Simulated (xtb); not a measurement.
# Mg2H2Cl2 ((HMg-mu-Cl)2): GFN2-xTB (ALPB water)

Wanted: a geometry optimisation of Mg2H2Cl2 ((HMg-mu-Cl)2). 

Program for the calculation: xtb 6.7.1.

3 further runs of the same task are left out: 3 set aside as unsound or not needed.

**1. The molecule**

The species is Mg2H2Cl2 (6 atoms), meant as a singlet with charge 0. The shape comes from GFN2-xTB, which is rough for such elements, and wasn't checked as a minimum. The run starts from this shape.

Bond lengths: Mg1–Cl3 2.262 Å, Cl3–Mg4 2.261 Å, Mg1–Cl6 2.261 Å, Mg4–Cl6 2.261 Å, Mg1–H2 1.564 Å, Mg4–H5 1.563 Å. Angles: Mg1–Cl3–Mg4 88.6°, Cl3–Mg1–Cl6 91.4°, Cl3–Mg4–Cl6 91.4°, Mg1–Cl6–Mg4 88.6°, H2–Mg1–Cl3 134.4°, H2–Mg1–Cl6 134.2°, Cl3–Mg4–H5 134.4°, H5–Mg4–Cl6 134.2°.

**2. A structure relaxation at GFN2-xTB (ALPB water)**

.CHRG

```
0
```

.UHF

```
0
```

input.xyz

```xyz
6
Cl2H2Mg2
Mg    -0.93121000    -0.03194000     1.27543000
H     -1.83553000    -0.04395000     2.55120000
Cl     0.74703000    -1.34202000     0.51277000
Mg     0.92240000     0.02211000    -1.28240000
H      1.86580000     0.07534000    -2.52784000
Cl    -0.76849000     1.32046000    -0.52914000
```

Started as:

```sh
$ xtb input.xyz --alpb water -o --gfn2 -P 1 > input.out 2> xtb.err
```

Log:

```text
* xtb version 6.7.1
[...]
      * Solvation model:               ALPB
        Solvent                        water
[...]
        Solvent mass                       1.8000E+01 g/mol
[...]
          :  # basis functions                  42          :
[...]
          :  # electrons                        20          :
[...]
          :  Hamiltonian                  GFN2-xTB          :
[...]
          :  net charge                          0          :
          :  unpaired electrons                  0          :
[...]
   *** convergence criteria satisfied after 13 iterations ***
[...]
   *** GEOMETRY OPTIMIZATION CONVERGED AFTER 3 ITERATIONS ***
[...]
   *** convergence criteria satisfied after 3 iterations ***
[...]
         ::                     SUMMARY                     ::
         :::::::::::::::::::::::::::::::::::::::::::::::::::::
         :: total energy             -11.419497749742 Eh    ::
         :: total w/o Gsasa/hb       -11.414169547503 Eh    ::
         :: gradient norm              0.000165862654 Eh/a0 ::
         :: HOMO-LUMO gap              4.804100665612 eV    ::
         ::.................................................::
         :: SCC energy               -11.435749317017 Eh    ::
         :: -> isotropic ES            0.112463328549 Eh    ::
         :: -> anisotropic ES          0.004881713964 Eh    ::
         :: -> anisotropic XC         -0.001104889619 Eh    ::
         :: -> dispersion             -0.004777127764 Eh    ::
         :: -> Gsolv                  -0.008226957181 Eh    ::
         ::    -> Gelec               -0.002898754942 Eh    ::
         ::    -> Gsasa               -0.004450475818 Eh    ::
         ::    -> Ghb                 -0.001958486120 Eh    ::
         ::    -> Gshift               0.001080759698 Eh    ::
[...]
        10        2.0000           -0.4190322             -11.4024 (HOMO)
        11                         -0.2424848              -6.5983 (LUMO)
[...]
     #   Z          covCN         q      C6AA      α(0)
     1  12 Mg       2.986     0.476   105.130    23.905
     2   1 H        0.852    -0.146     7.539     4.302
     3  17 Cl       1.467    -0.330   109.813    16.032
     4  12 Mg       2.986     0.476   105.130    23.905
     5   1 H        0.852    -0.146     7.548     4.305
     6  17 Cl       1.467    -0.330   109.812    16.032
[...]
     #   Z sym  total        # sym  WBO       # sym  WBO       # sym  WBO
 ---------------------------------------------------------------------------
     1  12 Mg   1.936 --     2 H    0.853     3 Cl   0.534     6 Cl   0.534
     2   1 H    0.976 --     1 Mg   0.853
     3  17 Cl   1.198 --     1 Mg   0.534     4 Mg   0.534
     4  12 Mg   1.936 --     5 H    0.853     6 Cl   0.534     3 Cl   0.534
     5   1 H    0.976 --     4 Mg   0.853
     6  17 Cl   1.198 --     4 Mg   0.534     1 Mg   0.534
 ---------------------------------------------------------------------------
[...]
molecular dipole:
                 x           y           z       tot (Debye)
 q only:       -0.001       0.001       0.001
   full:       -0.017      -0.012      -0.012       0.061
molecular quadrupole (traceless):
[...]
          | TOTAL ENERGY              -11.419497749742 Eh   |
          | GRADIENT NORM               0.000165862654 Eh/α |
          | HOMO-LUMO GAP               4.804100665612 eV   |
           -------------------------------------------------
[...]
```

Standard error:

```text
normal termination of xtb
```

It also wrote xtbopt.xyz:

```text
6
 energy: -11.419497749742 gnorm: 0.000165862654 xtb: 6.7.1
Mg          -0.94125579691170       -0.03239649953992        1.28094540916727
H           -1.84449892213622       -0.04930624457398        2.56301299211802
Cl           0.75144730213158       -1.33313000438910        0.51778118733040
Mg           0.93358465244936        0.02665516340739       -1.28647155442518
H            1.87725694617796        0.07640826888495       -2.53817703083253
Cl          -0.77653418171100        1.31176931621066       -0.53707100335798
```

Wall time 0.08 s (1 thread of Intel Xeon Platinum 8259CL at 2.50GHz (Skylake/Cascade Lake), shared host).

Steps, from the record of the run:

| step | energy from the first frame kept (eV) |
| --- | --- |
| 0 | 0.0000 |
| 1 | -0.0005 |
| 2 | -0.0006 |

After the run. Bond lengths: Mg1–Cl3 2.267 Å, Cl3–Mg4 2.267 Å, Mg1–Cl6 2.267 Å, Mg4–Cl6 2.267 Å, Mg1–H2 1.568 Å, Mg4–H5 1.568 Å. Angles: Mg1–Cl3–Mg4 89.1°, Cl3–Mg1–Cl6 90.9°, Cl3–Mg4–Cl6 90.9°, Mg1–Cl6–Mg4 89.1°, H2–Mg1–Cl3 134.3°, H2–Mg1–Cl6 134.7°, Cl3–Mg4–H5 134.6°, H5–Mg4–Cl6 134.4°.

**3. Summary of results**

Level: GFN2-xTB (ALPB water).

```
                      quantity          value
       total energy at the end   -11.41950 Eh
                 dipole moment         0.06 D
                   HOMO energy      -11.40 eV
                   LUMO energy       -6.60 eV
                 HOMO–LUMO gap        4.80 eV
             dispersion energy  -12.54 kJ/mol
    solvent term in the energy   -21.6 kJ/mol
mean polarisability (D4 model)     88.5 bohr³
```

What this shows: At the final geometry: Bond lengths: Mg1–Cl3 2.267 Å, Cl3–Mg4 2.267 Å, Mg1–Cl6 2.267 Å, Mg4–Cl6 2.267 Å, Mg1–H2 1.568 Å, Mg4–H5 1.568 Å. Angles: Mg1–Cl3–Mg4 89.1°, Cl3–Mg1–Cl6 90.9°, Cl3–Mg4–Cl6 90.9°, Mg1–Cl6–Mg4 89.1°, H2–Mg1–Cl3 134.3°, H2–Mg1–Cl6 134.7°, Cl3–Mg4–H5 134.6°, H5–Mg4–Cl6 134.4°. The optimisation took 3 steps and changed the energy by -0.001 eV. Mulliken charges run from -0.33 on Cl3 to +0.48 on Mg1.
